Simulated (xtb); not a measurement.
# One shape, several levels: doublet GaGeH4OF+

Wanted: a comparison of 3 runs (GFN2-xTB, GFN0-xTB, GFN1-xTB) of doublet GaGeH4OF+. 

The results are computed with xtb 6.7.1.

17 further runs of the same task are left out: 1 that didn't finish, 16 set aside as unsound or not needed.

**1. The structure to begin with**

GaGeH4OF+ has 8 atoms, charge +1, and is taken as a doublet. As SMILES of the parent species, `[F][GaH][O][GeH3]`. Geometry: a GFN2-xTB relaxation, a rough one for these elements and not checked as a minimum. This is one conformer, not always the lowest. That shape belongs to the parent species and isn't relaxed for this state.

Bond lengths: F1–Ga2 1.739 Å, Ga2–O3 1.721 Å, O3–Ge4 1.757 Å, Ga2–H5 1.502 Å, Ge4–H6 1.501 Å, Ge4–H7 1.503 Å, Ge4–H8 1.500 Å. Angles: F1–Ga2–O3 121.5°, Ga2–O3–Ge4 159.3°, F1–Ga2–H5 120.8°, O3–Ga2–H5 117.7°, O3–Ge4–H6 106.0°, O3–Ge4–H7 103.6°, O3–Ge4–H8 108.9°, H6–Ge4–H7 112.5°, H6–Ge4–H8 112.2°, H7–Ge4–H8 112.8°.

**2. Energy and forces at GFN2-xTB (run 1)**

Contents of input.xyz:

```xyz
8
start
F     -2.91974     0.08771    -0.53211
Ga    -1.42443     0.93189    -0.80864
O      0.07387     0.32155    -0.22173
Ge     1.20372    -0.71560     0.63650
H     -1.39941     2.21753    -1.58424
H      1.34748    -0.12495     2.00893
H      2.46572    -0.60796    -0.17207
H      0.65280    -2.11017     0.67337
```

Command:

```bash
$ xtb --grad -c 1 -u 1 -- input.xyz > input.out 2> xtb.err
```

The log of the run:

```text
* xtb version 6.7.1
[...]
          :  # basis functions                  32          :
[...]
          :  # electrons                        23          :
[...]
          :  Hamiltonian                  GFN2-xTB          :
[...]
          :  net charge                          1          :
          :  unpaired electrons                  1          :
[...]
   *** convergence criteria satisfied after 30 iterations ***
[...]
         ::                     SUMMARY                     ::
         :::::::::::::::::::::::::::::::::::::::::::::::::::::
         :: total energy             -13.521997704126 Eh    ::
         :: gradient norm              0.045630558925 Eh/a0 ::
         :: HOMO-LUMO gap              5.224448025789 eV    ::
         ::.................................................::
         :: SCC energy               -13.560859425223 Eh    ::
         :: -> isotropic ES            0.143040506146 Eh    ::
         :: -> anisotropic ES         -0.002586108834 Eh    ::
         :: -> anisotropic XC          0.000945213490 Eh    ::
         :: -> dispersion             -0.003107772800 Eh    ::
         :: repulsion energy           0.038861721097 Eh    ::
         :: add. restraining           0.000000000000 Eh    ::
         :: total charge               1.000000000002 e     ::
         :::::::::::::::::::::::::::::::::::::::::::::::::::::
[...]
        12        1.4667           -0.6517540             -17.7351 (HOMO)
        13                         -0.4597590             -12.5107 (LUMO)
[...]
     #   Z          covCN         q      C6AA      α(0)
     1   9 F        0.693    -0.156    10.808     3.882
     2  31 Ga       2.408     0.446   207.551    32.308
     3   8 O        1.538    -0.310    19.268     5.921
     4  32 Ge       3.634     0.249   167.014    23.221
     5   1 H        0.915     0.192     1.140     1.670
     6   1 H        0.938     0.186     1.172     1.692
     7   1 H        0.937     0.199     1.102     1.641
     8   1 H        0.938     0.194     1.129     1.661
[...]
molecular dipole:
                 x           y           z       tot (Debye)
 q only:        1.318      -0.007       0.218
   full:        1.298       0.077       0.153       3.329
molecular quadrupole (traceless):
[...]
          | TOTAL ENERGY              -13.521997704126 Eh   |
          | GRADIENT NORM               0.045630558925 Eh/α |
          | HOMO-LUMO GAP               5.224448025789 eV   |
           -------------------------------------------------
[...]
```

Standard error:

```text
normal termination of xtb
```

It took 0.043 s on 1 thread of Intel Xeon Platinum 8488C (Sapphire Rapids), shared host.

**3. Energy and gradient at GFN0-xTB (run 2)**

input.xyz: that of step 2 with these lines changed.

```diff
@@ -1,3 +1,3 @@
 8
-start
+FGaGeH4O
 F     -2.91974     0.08771    -0.53211
```

Command:

```bash
$ xtb input.xyz --json --chrg 1 --uhf 1 --grad --gfn 0 > out.txt
```

The log of the run:

```text
* xtb version 6.7.1
[...]
          :  # basis functions                  36          :
[...]
          :  # electrons                        23          :
[...]
 Zeroth order Hamiltonian       ...        0 min,  0.000 sec ( 12.215%)
[...]
         ::                     SUMMARY                     ::
         :::::::::::::::::::::::::::::::::::::::::::::::::::::
         :: total energy             -10.948618868661 Eh    ::
         :: gradient norm              0.032126709951 Eh/a0 ::
         :: HOMO-LUMO gap              5.295388460903 eV    ::
         ::.................................................::
         :: H0 energy                -12.164198940418 Eh    ::
         :: repulsion energy           0.046731889632 Eh    ::
         :: electrostat energy         1.170223505202 Eh    ::
         :: -> Gsolv                   0.000000000000 Eh    ::
         ::    -> Gsasa                0.000000000000 Eh    ::
         ::    -> Gshift               0.000000000000 Eh    ::
         :: dispersion energy         -0.001375323078 Eh    ::
         :: short-range corr.         -0.000000000000 Eh    ::
         :: add. restraining           0.000000000000 Eh    ::
         :: total charge               1.000000000000 e     ::
         :::::::::::::::::::::::::::::::::::::::::::::::::::::
[...]
        12        1.3788           -0.4359456             -11.8627 (HOMO)
        13                         -0.2413437              -6.5673 (LUMO)
[...]
     #   Z          covCN         q      C6AA      α(0)
     1   9 F        0.693    -0.204    11.333     3.879
     2  31 Ga       2.408     0.922   229.166    33.151
     3   8 O        1.538    -0.517    23.182     6.507
     4  32 Ge       3.634     0.699   172.776    23.463
     5   1 H        0.915     0.067     2.119     2.277
     6   1 H        0.938     0.010     2.891     2.658
     7   1 H        0.937     0.017     2.783     2.608
     8   1 H        0.938     0.006     2.961     2.690
[...]
          | TOTAL ENERGY              -10.948618868661 Eh   |
          | GRADIENT NORM               0.032126709951 Eh/α |
          | HOMO-LUMO GAP               5.295388460903 eV   |
           -------------------------------------------------
[...]
```

Standard error:

```text
normal termination of xtb
```

Wall time 0.039 s (1 thread of Intel Xeon Platinum 8488C (Sapphire Rapids), shared host).

**4. Energy and forces at GFN1-xTB (run 3)**

Contents of coord:

```
$coord angs
    -2.9197400     0.0877100    -0.5321100  F
    -1.4244300     0.9318900    -0.8086400  Ga
     0.0738700     0.3215500    -0.2217300  O
     1.2037200    -0.7156000     0.6365000  Ge
    -1.3994100     2.2175300    -1.5842400  H
     1.3474800    -0.1249500     2.0089300  H
     2.4657200    -0.6079600    -0.1720700  H
     0.6528000    -2.1101700     0.6733700  H
$end
```

Command:

```bash
$ xtb coord --gfn1 --chrg 1 -u 1 --grad --json > xtb.out
```

The log of the run:

```text
* xtb version 6.7.1
[...]
[WARNING] Please study the warnings concerning your input carefully
-1- prog_main_parseArguments: The use of '--gfn1' is discouraged, please use '--gfn 1' next time
########################################################################
[...]
          :  # basis functions                  36          :
[...]
          :  # electrons                        23          :
[...]
          :  Hamiltonian                  GFN1-xTB          :
[...]
          :  net charge                          1          :
          :  unpaired electrons                  1          :
[...]
   *** convergence criteria satisfied after 23 iterations ***
[...]
         ::                     SUMMARY                     ::
         :::::::::::::::::::::::::::::::::::::::::::::::::::::
         :: total energy             -14.504420477700 Eh    ::
         :: gradient norm              0.037365292173 Eh/a0 ::
         :: HOMO-LUMO gap              5.655147114086 eV    ::
         ::.................................................::
         :: SCC energy               -14.554993114284 Eh    ::
         :: -> electrostatic           0.158075253368 Eh    ::
         :: repulsion energy           0.052463074468 Eh    ::
         :: dispersion energy         -0.001890437884 Eh    ::
         :: halogen bond corr.         0.000000000000 Eh    ::
         :: add. restraining           0.000000000000 Eh    ::
         :: total charge               1.000000000332 e     ::
         :::::::::::::::::::::::::::::::::::::::::::::::::::::
[...]
        12        1.3696           -0.6539711             -17.7955 (HOMO)
        13                         -0.4461483             -12.1403 (LUMO)
[...]
     #   Z sym  total        # sym  WBO       # sym  WBO       # sym  WBO
 ---------------------------------------------------------------------------
     1   9 F    1.136 --     2 Ga   0.996
     2  31 Ga   2.849 --     1 F    0.996     3 O    0.968     5 H    0.758
     3   8 O    2.314 --     4 Ge   1.164     2 Ga   0.968
     4  32 Ge   3.535 --     3 O    1.164     6 H    0.745     8 H    0.738
                             7 H    0.728
     5   1 H    0.890 --     2 Ga   0.758
     6   1 H    0.830 --     4 Ge   0.745
     7   1 H    0.834 --     4 Ge   0.728
     8   1 H    0.852 --     4 Ge   0.738
 ---------------------------------------------------------------------------
[...]
          | TOTAL ENERGY              -14.504420477700 Eh   |
          | GRADIENT NORM               0.037365292173 Eh/α |
          | HOMO-LUMO GAP               5.655147114086 eV   |
           -------------------------------------------------
[...]
```

Standard error:

```text
normal termination of xtb
```

It took 0.043 s on 1 thread of Intel Xeon Platinum 8488C (Sapphire Rapids), shared host.

**5. All runs side by side**

| run | level | energy (Eh) | HOMO energy (eV) | LUMO energy (eV) | dispersion energy (kJ/mol) | wall time |
| --- | --- | --- | --- | --- | --- | --- |
| 1 | GFN2-xTB | -13.521998 | -17.74 | -12.51 | -8.16 | 0.043 s |
| 2 | GFN0-xTB | -10.948619 | -11.86 | -6.57 | -3.61 | 0.039 s |
| 3 | GFN1-xTB | -14.504420 | -17.80 | -12.14 | -4.96 | 0.043 s |

**6. Results**

| quantity | value |
| --- | --- |
| run 3: total energy | -14.50442 Eh |
| run 3: HOMO energy (partly filled) | -17.80 eV |
| run 3: LUMO energy | -12.14 eV |
| run 3: dispersion energy | -4.96 kJ/mol |
| run 3: largest force on an atom | 1.445 eV/Å |

In words: Force-field and semi-empirical energies have zeros of their own, so their totals don't compare. All runs together took 0.12 s, the longest 0.043 s.
